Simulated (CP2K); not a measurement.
**A workflow on [CH4BN2]− (SMILES N#C[BH2-]N)**

Wanted: energy and forces (GFN2-xTB), then energy and gradient, then energy and forces, then energy and gradient, then energy and gradient, then energy and forces of [CH4BN2]−. 

Program for the calculation: CP2K 2026.2.

2 further runs of the same task are left out: 2 set aside as unsound or not needed.

## 1. The system as given

[CH4BN2]− has 8 atoms, charge -1, and is taken as a singlet. As SMILES, `N#C[BH2-]N`. One bond was lengthened or shortened from a relaxed shape.

Bond lengths: N1–C2 1.157 Å, C2–B3 1.563 Å, B3–N4 1.566 Å, B3–H5 1.120 Å, B3–H6 1.220 Å, N4–H7 1.018 Å, N4–H8 1.018 Å. Angles: N1–C2–B3 176.8°, C2–B3–N4 109.3°, C2–B3–H5 106.6°, C2–B3–H6 109.1°, N4–B3–H5 112.6°, N4–B3–H6 109.4°, B3–N4–H7 109.5°, B3–N4–H8 108.7°, H5–B3–H6 109.7°, H7–N4–H8 105.7°.

## 2. Energy and forces at GFN2-xTB (run 1)

File job.inp:

```
&GLOBAL
    PROJECT job
    RUN_TYPE ENERGY_FORCE
    PRINT_LEVEL MEDIUM
&END GLOBAL

&FORCE_EVAL
    METHOD QS
    &DFT
        CHARGE -1
        MULTIPLICITY 1
        &QS
            METHOD XTB
            EPS_DEFAULT 1.0E-10
            &XTB
                GFN_TYPE TBLITE
                &TBLITE
                    METHOD GFN2
                &END TBLITE
                CHECK_ATOMIC_CHARGES F
            &END XTB
        &END QS
        &POISSON
            PERIODIC NONE
            POISSON_SOLVER ANALYTIC
        &END POISSON
        &SCF
            SCF_GUESS ATOMIC
            EPS_SCF 1.0E-06
            MAX_SCF 150
            ADDED_MOS 4
            &DIAGONALIZATION
                ALGORITHM STANDARD
            &END DIAGONALIZATION
            &MIXING
                METHOD DIRECT_P_MIXING
                ALPHA 0.4
            &END MIXING
            &SMEAR ON
                METHOD FERMI_DIRAC
                ELECTRONIC_TEMPERATURE [K] 300
            &END SMEAR
        &END SCF
        &PRINT
            &MOMENTS
                PERIODIC F
                REFERENCE COM
                MAX_MOMENT 1
            &END MOMENTS
            &MO ON
                ENERGIES T
                OCCUPATION_NUMBERS T
                NDIGITS 6
                &EACH
                    QS_SCF 0
                &END EACH
                ADD_LAST NUMERIC
            &END MO
            &HIRSHFELD OFF
            &END HIRSHFELD
        &END PRINT
    &END DFT
    &SUBSYS
        &CELL
            ABC [angstrom] 13.2 12.9 13.1
            PERIODIC NONE
        &END CELL
        &COORD
            N      1.784603    -0.465380     1.811537
            C      1.054543    -0.062890     1.008947
            B      0.135043     0.527980    -0.108353
            N     -0.919187    -0.548260    -0.534913
            H      0.807900     0.829030    -0.951580
            H     -0.443187     1.510350     0.327737
            H     -0.438057    -1.371680    -0.890933
            H     -1.458307    -0.185010    -1.318293
        &END COORD
        &TOPOLOGY
            &CENTER_COORDINATES
            &END CENTER_COORDINATES
        &END TOPOLOGY
    &END SUBSYS
    &PRINT
        &FORCES ON
        &END FORCES
    &END PRINT
&END FORCE_EVAL
```

Launch:

```console
$ OMP_NUM_THREADS=1 cp2k.psmp job.inp > job.out
```

Standard output:

```text
CP2K| version string:                                       CP2K version 2026.2
[...]
 GLOBAL| Method name                                                        CP2K
[...]
 GLOBAL| Run type                                                   ENERGY_FORCE
[...]
                             - Atoms:                                          8
[...]
                             - Spherical basis functions:                     20
[...]
 Number of electrons:                                                         22
[...]
  *** SCF run converged in    14 steps ***
[...]
  Fermi energy:                                                -0.01267809735739
[...]
 TB_DIPOLE| Moment [Debye]          0.01149990      -1.13132105      -0.19900181
 TB_DIPOLE| Derivative [a.u.]       0.00000000       0.00000000       0.00000000
[...]
 ENERGY| Total FORCE_EVAL ( QS ) energy [hartree]            -11.417928060319674
 FORCES| Atomic forces [hartree/bohr]
 FORCES|   Atom     x               y               z               |f|
 FORCES|      1  1.27969733E-03 -4.81543311E-04  5.27085551E-04   1.46537653E-03
 FORCES|      2 -1.84716353E-03 -5.88921629E-04  2.83804494E-03   3.43705410E-03
 FORCES|      3 -2.44543706E-02 -1.07761743E-02  3.40776327E-02   4.33062031E-02
 FORCES|      4 -4.39997614E-03 -3.23284739E-03  4.34233228E-04   5.47719370E-03
 FORCES|      5  3.14079213E-02  1.42305505E-02 -4.04726919E-02   5.31695860E-02
 FORCES|      6 -2.36969926E-03  1.02443874E-03  2.87037189E-03   3.86056784E-03
 FORCES|      7  6.48219658E-05 -1.99966268E-06 -2.45800986E-04   2.54212530E-04
 FORCES|      8  3.18768940E-04 -1.73502872E-04 -2.88754654E-05   3.64075097E-04
 FORCES| Sum     6.17995238E-18 -9.76866157E-17 -1.70416253E-16
 FORCES| Total atomic force                                       1.96526247E-16
[...]
```

Wall time 1 s (1 thread of Intel Xeon Platinum 8259CL at 2.50GHz (Skylake/Cascade Lake), shared host); peak memory 0.19 GiB.

## 3. Energy and forces at GFN2-xTB (run 2)

File qs.inp:

```
&force_eval
  method QUICKSTEP
  &dft
    charge -1
    &qs
      method XTB
      eps_default 1.0E-10
      &xtb
        gfn_type TBLITE
        &tblite
          method GFN2
        &end tblite
        check_atomic_charges F
      &end xtb
    &end qs
    &poisson
      periodic NONE
      poisson_solver ANALYTIC
    &end poisson
    &scf
      scf_guess ATOMIC
      eps_scf 1.0E-06
      max_scf 150
      added_mos 4
      &diagonalization
        algorithm STANDARD
      &end diagonalization
      &mixing
        method DIRECT_P_MIXING
        alpha 0.4
      &end mixing
      &smear ON
        method FERMI_DIRAC
        electronic_temperature [K] 300
      &end smear
    &end scf
    &print
      &moments
        periodic F
        reference COM
        max_moment 1
      &end moments
      &mo ON
        energies T
        occupation_numbers T
        ndigits 6
        &each
          qs_scf 0
        &end each
        add_last NUMERIC
      &end mo
      &hirshfeld OFF
      &end hirshfeld
    &end print
  &end dft
  &subsys
    &cell
      abc 13.2 12.9 13.1
      periodic NONE
    &end cell
    &coord
      N      1.747235    -0.482099     1.858366
      C      1.017175    -0.079609     1.055776
      B      0.097675     0.511261    -0.061524
      N     -0.956555    -0.564979    -0.488084
      H      0.807900     0.829030    -0.951580
      H     -0.480555     1.493631     0.374566
      H     -0.475425    -1.388399    -0.844104
      H     -1.495675    -0.201729    -1.271464
    &end coord
    &topology
      &center_coordinates
      &end center_coordinates
    &end topology
  &end subsys
  &print
    &forces ON
    &end forces
  &end print
&end force_eval

&global
  project_name qs
  run_type ENERGY_FORCE
  print_level MEDIUM
&end global
```

Launch:

```console
$ OMP_NUM_THREADS=1 cp2k.psmp qs.inp > qs.out
```

Standard output:

```text
CP2K| version string:                                       CP2K version 2026.2
[...]
 GLOBAL| Method name                                                        CP2K
[...]
 GLOBAL| Run type                                                   ENERGY_FORCE
[...]
                             - Atoms:                                          8
[...]
                             - Spherical basis functions:                     20
[...]
 Number of electrons:                                                         22
[...]
  *** SCF run converged in    14 steps ***
[...]
  Fermi energy:                                                -0.01456899247821
[...]
 TB_DIPOLE| Moment [Debye]         -0.10890917      -1.22000274      -0.02292976
 TB_DIPOLE| Derivative [a.u.]       0.00000000       0.00000000       0.00000000
[...]
 ENERGY| Total FORCE_EVAL ( QS ) energy [hartree]            -11.422127533043470
 FORCES| Atomic forces [hartree/bohr]
 FORCES|   Atom     x               y               z               |f|
 FORCES|      1  6.01429369E-04 -2.87509074E-04  2.54766850E-04   7.13641998E-04
 FORCES|      2 -8.97742880E-04 -1.86282099E-04  1.34971089E-03   1.63167484E-03
 FORCES|      3 -8.68529834E-03 -3.95828164E-03  1.26883187E-02   1.58775260E-02
 FORCES|      4 -2.33202462E-03 -1.55601483E-03  3.83361647E-05   2.80374582E-03
 FORCES|      5  1.21826945E-02  5.56257802E-03 -1.57902532E-02   2.07048887E-02
 FORCES|      6 -1.19434615E-03  5.62528459E-04  1.41288208E-03   1.93368477E-03
 FORCES|      7 -9.65049368E-06  8.01482367E-05 -1.28465487E-04   1.51724268E-04
 FORCES|      8  3.34938650E-04 -2.17167073E-04  1.74703993E-04   4.35737216E-04
 FORCES| Sum    -6.45100293E-18 -1.45445721E-16  8.16133185E-17
 FORCES| Total atomic force                                       1.66903586E-16
[...]
```

It took 1.4 s on 1 thread of Intel Xeon Platinum 8259CL at 2.50GHz (Skylake/Cascade Lake), shared host; peak memory 0.19 GiB.

## 4. Energy and forces at GFN2-xTB (run 3)

qs.inp: that of step 3 with these lines changed.

```diff
@@ -1 +1,7 @@
+&global
+  project qs
+  run_type ENERGY_FORCE
+  print_level MEDIUM
+&end global
+
 &force_eval
@@ -4,2 +10,3 @@
     charge -1
+    multiplicity 1
     &qs
@@ -57,3 +64,3 @@
     &cell
-      abc 13.2 12.9 13.1
+      abc [angstrom] 13.2 12.9 13.1
       periodic NONE
@@ -61,10 +68,10 @@
     &coord
-      N      1.747235    -0.482099     1.858366
-      C      1.017175    -0.079609     1.055776
-      B      0.097675     0.511261    -0.061524
-      N     -0.956555    -0.564979    -0.488084
+      N      1.709867    -0.498818     1.905196
+      C      0.979807    -0.096328     1.102606
+      B      0.060307     0.494542    -0.014694
+      N     -0.993923    -0.581698    -0.441254
       H      0.807900     0.829030    -0.951580
-      H     -0.480555     1.493631     0.374566
-      H     -0.475425    -1.388399    -0.844104
-      H     -1.495675    -0.201729    -1.271464
+      H     -0.517923     1.476912     0.421396
+      H     -0.512793    -1.405118    -0.797274
+      H     -1.533043    -0.218448    -1.224634
     &end coord
@@ -80,7 +87 @@
 &end force_eval
-
-&global
-  project_name qs
-  run_type ENERGY_FORCE
-  print_level MEDIUM
-&end global
```

Launch:

```console
$ OMP_NUM_THREADS=1 cp2k.psmp qs.inp > qs.out
```

Standard output:

```text
CP2K| version string:                                       CP2K version 2026.2
[...]
 GLOBAL| Method name                                                        CP2K
[...]
 GLOBAL| Run type                                                   ENERGY_FORCE
[...]
                             - Atoms:                                          8
[...]
                             - Spherical basis functions:                     20
[...]
 Number of electrons:                                                         22
[...]
  *** SCF run converged in    14 steps ***
[...]
  Fermi energy:                                                -0.01662453331893
[...]
 TB_DIPOLE| Moment [Debye]         -0.24093698      -1.31507943       0.16414518
 TB_DIPOLE| Derivative [a.u.]       0.00000000       0.00000000       0.00000000
[...]
 ENERGY| Total FORCE_EVAL ( QS ) energy [hartree]            -11.423254281859464
 FORCES| Atomic forces [hartree/bohr]
 FORCES|   Atom     x               y               z               |f|
 FORCES|      1 -5.35486294E-05 -1.01705102E-04 -7.95122761E-06   1.15215474E-04
 FORCES|      2  2.03991488E-05  1.99937256E-04 -8.12939352E-05   2.16794224E-04
 FORCES|      3  1.41911731E-04 -3.15921541E-04  4.68402594E-05   3.49484434E-04
 FORCES|      4 -2.57121591E-04  1.16545867E-04 -3.86905993E-04   4.78947491E-04
 FORCES|      5  1.19604851E-05  3.75300902E-05 -2.63328950E-05   4.73812435E-05
 FORCES|      6 -1.09643740E-04  1.63034832E-04  4.62496366E-05   2.01844334E-04
 FORCES|      7 -9.57315046E-05  1.63610788E-04  1.05352134E-05   1.89852578E-04
 FORCES|      8  3.41774100E-04 -2.63032191E-04  3.98858942E-04   5.87438443E-04
 FORCES| Sum     1.04029198E-16 -4.68917440E-17 -1.54390389E-16
 FORCES| Total atomic force                                       1.91982557E-16
[...]
```

Wall time 1.4 s (1 thread of Intel Xeon Platinum 8259CL at 2.50GHz (Skylake/Cascade Lake), shared host); peak memory 0.19 GiB.

[end of part 1 of 2]
